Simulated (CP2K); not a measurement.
**C4H7NSi (SMILES CC1[SiH2]C1C#N) at PM6**

Aim: the vertical ionisation energy of C4H7NSi at PM6, from 2 runs. 

The results are computed with CP2K 2026.2.

1 further run of the same task is left out (set aside as unsound or not needed).

## Step 1: The molecule

C4H7NSi: 13 atoms, total charge 0, spin state singlet. SMILES: `CC1[SiH2]C1C#N`. The shape comes from a force field and isn't a relaxed structure.

Bond lengths: C1–C2 1.469 Å, C2–Si3 1.854 Å, C2–C4 1.528 Å, Si3–C4 1.788 Å, C4–C5 1.382 Å, C5–N6 1.176 Å, C1–H7 1.141 Å, C1–H8 1.079 Å, C1–H9 1.083 Å, C2–H10 1.107 Å, Si3–H11 1.472 Å, Si3–H12 1.542 Å, C4–H13 1.165 Å. Some angles: C1–C2–Si3 116.5°, C1–C2–C4 124.1°, Si3–C2–C4 63.0°, C2–Si3–C4 49.6°, C2–C4–Si3 67.5°, C2–C4–C5 122.6°, Si3–C4–C5 118.5°, C4–C5–N6 178.0°, C1–C2–H10 111.9°, Si3–C2–H10 114.5°.

## Step 2: The energy at PM6

Contents of gas.inp:

```
&GLOBAL
  PROJECT_NAME gas
  RUN_TYPE ENERGY
  PRINT_LEVEL MEDIUM
&END GLOBAL
&FORCE_EVAL
  METHOD QS
  &DFT
    ! Quickstep
    &QS
      METHOD PM6
      EPS_DEFAULT 1.0E-10
      &SE
        &COULOMB
          CUTOFF [angstrom] 50
          RC_RANGE [angstrom] 0
        &END COULOMB
        &EXCHANGE
          CUTOFF [angstrom] 50
          RC_RANGE [angstrom] 0
        &END EXCHANGE
      &END SE
    &END QS
    &POISSON
      PERIODIC NONE
      POISSON_SOLVER ANALYTIC
    &END POISSON
    &SCF
      SCF_GUESS ATOMIC
      EPS_SCF 1.0E-07
      MAX_SCF 150
      ADDED_MOS 2
      &DIAGONALIZATION
        ALGORITHM STANDARD
      &END DIAGONALIZATION
      &MIXING
        METHOD DIRECT_P_MIXING
        ALPHA 0.4
      &END MIXING
    &END SCF
    &PRINT
      &MOMENTS
        PERIODIC F
        REFERENCE COM
        MAX_MOMENT 1
      &END MOMENTS
      &MO ON
        ENERGIES T
        OCCUPATION_NUMBERS T
        NDIGITS 6
        &EACH
          QS_SCF 0
        &END EACH
        ADD_LAST NUMERIC
      &END MO
      &HIRSHFELD OFF
      &END HIRSHFELD
    &END PRINT
  &END DFT
  ! structure
  &SUBSYS
    ! box in angstrom
    &CELL
      ABC 20.7 21 19.4
      PERIODIC NONE
    &END CELL
    &COORD
      C     -1.392400    -0.670000     0.735700
      C     -0.175100     0.119300     0.503400
      Si     1.250800    -0.770900    -0.279000
      C      0.279300     0.608100    -0.870600
      C      0.907600     1.824600    -1.058500
      N      1.476200     2.844400    -1.200300
      H     -2.231800     0.084000     0.904200
      H     -1.685400    -1.233000    -0.137200
      H     -1.357900    -1.250800     1.649500
      H      0.093800     0.731600     1.385300
      H      0.865700    -2.170400    -0.523700
      H      2.478700    -0.497400     0.612800
      H     -0.489000     0.345700    -1.706800
    &END COORD
    &TOPOLOGY
      &CENTER_COORDINATES
      &END CENTER_COORDINATES
    &END TOPOLOGY
  &END SUBSYS
&END FORCE_EVAL
```

Run with:

```
$ OMP_NUM_THREADS=1 cp2k.psmp -i gas.inp -o gas.out
```

Log:

```text
CP2K| version string:                                       CP2K version 2026.2
[...]
 GLOBAL| Method name                                                        CP2K
[...]
 GLOBAL| Run type                                                         ENERGY
[...]
                             - Atoms:                                         13
[...]
                             - Spherical basis functions:                     36
[...]
 Number of electrons:                                                         32
[...]
     1 P_Mix/Diag. 0.40E+00    0.0     0.90373270       -21.6935655082 -2.17E+01
[...]
    23 DIIS/Diag.  0.47E-07    0.0     0.00000010       -30.6921042284 -3.55E-14
  *** SCF run converged in    23 steps ***
  Core-core repulsion energy [eV]:                           2432.65756545041768
  Core Hamiltonian energy [eV]:                             -1319.47861097904092
  Two-electron integral energy [eV]:                        -3896.70716799137017
  Electronic energy [eV]:                                   -3267.83219497472646
  Total energy [eV]:                                         -835.17462952430844
  Atomic reference energy [eV]:                               837.97257568278337
  Heat of formation [kcal/mol]:                                64.52217633066969
[...]
 SE_DIPOLE| Moment [Debye]          0.44597988       5.03028055       0.14758203
 SE_DIPOLE| Derivative [a.u.]       0.00000000       0.00000000       0.00000000
 ENERGY| Total FORCE_EVAL ( QS ) energy [hartree]            -30.692104228395642
[...]
```

Run time: 1.3 s. Hardware: 1 thread of Intel Xeon Platinum 8259CL at 2.50GHz (Skylake/Cascade Lake), shared host; peak memory 0.19 GiB.

## Step 3: The doublet cation

Contents of calc.inp:

```
&GLOBAL
  PROJECT calc
  RUN_TYPE ENERGY
  PRINT_LEVEL MEDIUM
&END GLOBAL

&FORCE_EVAL
  METHOD QS
  &DFT
    CHARGE 1
    MULTIPLICITY 2
    SPIN_POLARIZED T
    # Quickstep
    &QS
      METHOD PM6
      EPS_DEFAULT 1.0E-10
      &SE
        &COULOMB
          CUTOFF [angstrom] 50
          RC_RANGE [angstrom] 0
        &END COULOMB
        &EXCHANGE
          CUTOFF [angstrom] 50
          RC_RANGE [angstrom] 0
        &END EXCHANGE
      &END SE
    &END QS
    # cluster boundary conditions
    &POISSON
      PERIODIC NONE
      POISSON_SOLVER ANALYTIC
    &END POISSON
    # SCF settings
    &SCF
      SCF_GUESS ATOMIC
      EPS_SCF 1.0E-07
      MAX_SCF 40
      &OT
        MINIMIZER CG
        PRECONDITIONER FULL_ALL
      &END OT
      &OUTER_SCF
        EPS_SCF 1.0E-07
        MAX_SCF 5
      &END OUTER_SCF
    &END SCF
    &PRINT
      &MOMENTS
        PERIODIC F
        REFERENCE COM
        MAX_MOMENT 1
      &END MOMENTS
      &MO_CUBES
        NLUMO 5
        NHOMO -1
        WRITE_CUBE F
      &END MO_CUBES
      &HIRSHFELD OFF
      &END HIRSHFELD
    &END PRINT
  &END DFT
  &SUBSYS
    &CELL
      ABC 20.7 21 19.4
      PERIODIC NONE
    &END CELL
    &COORD
      C     -1.392400    -0.670000     0.735700
      C     -0.175100     0.119300     0.503400
      Si     1.250800    -0.770900    -0.279000
      C      0.279300     0.608100    -0.870600
      C      0.907600     1.824600    -1.058500
      N      1.476200     2.844400    -1.200300
      H     -2.231800     0.084000     0.904200
      H     -1.685400    -1.233000    -0.137200
      H     -1.357900    -1.250800     1.649500
      H      0.093800     0.731600     1.385300
      H      0.865700    -2.170400    -0.523700
      H      2.478700    -0.497400     0.612800
      H     -0.489000     0.345700    -1.706800
    &END COORD
    &TOPOLOGY
      &CENTER_COORDINATES
      &END CENTER_COORDINATES
    &END TOPOLOGY
  &END SUBSYS
&END FORCE_EVAL
```

Run with:

```
$ OMP_NUM_THREADS=1 cp2k.psmp -i calc.inp > calc.out 2>&1
```

Log:

```text
CP2K| version string:                                       CP2K version 2026.2
[...]
 GLOBAL| Method name                                                        CP2K
[...]
 GLOBAL| Run type                                                         ENERGY
[...]
                             - Atoms:                                         13
[...]
                             - Spherical basis functions:                     36
[...]
 Number of electrons:                                                         16
[...]
     1 OT CG       0.15E+00    0.1     0.16037687       -22.6477498066 -2.26E+01
[...]
    11 OT CG       0.10E+01    0.0     0.00000010       -30.3930674664 -3.72E-11
  *** SCF run converged in    11 steps ***
  Core-core repulsion energy [eV]:                           2432.65756545041768
  Core Hamiltonian energy [eV]:                             -1294.86016433299005
  Two-electron integral energy [eV]:                        -3929.66965304909218
  Electronic energy [eV]:                                   -3259.69499085753569
  Total energy [eV]:                                         -827.03742540711835
  Atomic reference energy [eV]:                               837.97257568278337
  Heat of formation [kcal/mol]:                               252.17057596040425
[...]
 SE_DIPOLE| Moment [Debye]          1.06925073       6.89904235      -1.66704239
 SE_DIPOLE| Derivative [a.u.]       0.00000000       0.00000000       0.00000000
 *** WARNING in qs_scf_post_se.F:140 :: Printing of MO cube files not ***
 *** implemented for Semi-Empirical method.                           ***
 ENERGY| Total FORCE_EVAL ( QS ) energy [hartree]            -30.393067466425542
[...]
```

It took 3.6 s on 1 thread of Intel Xeon Platinum 8259CL at 2.50GHz (Skylake/Cascade Lake), shared host; peak memory 0.19 GiB.

## Step 4: Summary of results

At PM6:

| quantity | value |
| --- | --- |
| singlet C4H7NSi: total energy | -30.69210 Eh |
| singlet C4H7NSi: dipole moment | 5.05 D |
| singlet C4H7NSi: HOMO energy | -8.79 eV |
| singlet C4H7NSi: LUMO energy | -1.04 eV |
| singlet C4H7NSi: HOMO–LUMO gap | 7.75 eV |
| singlet C4H7NSi: heat of formation | 64.5 kcal/mol |
| doublet cation: total energy | -30.39307 Eh |
| doublet cation: heat of formation | 252.2 kcal/mol |
| vertical ionisation energy (to the doublet cation) | 8.137 eV |

**Reading.** The vertical ionisation energy comes to 8.14 eV (188 kcal/mol).
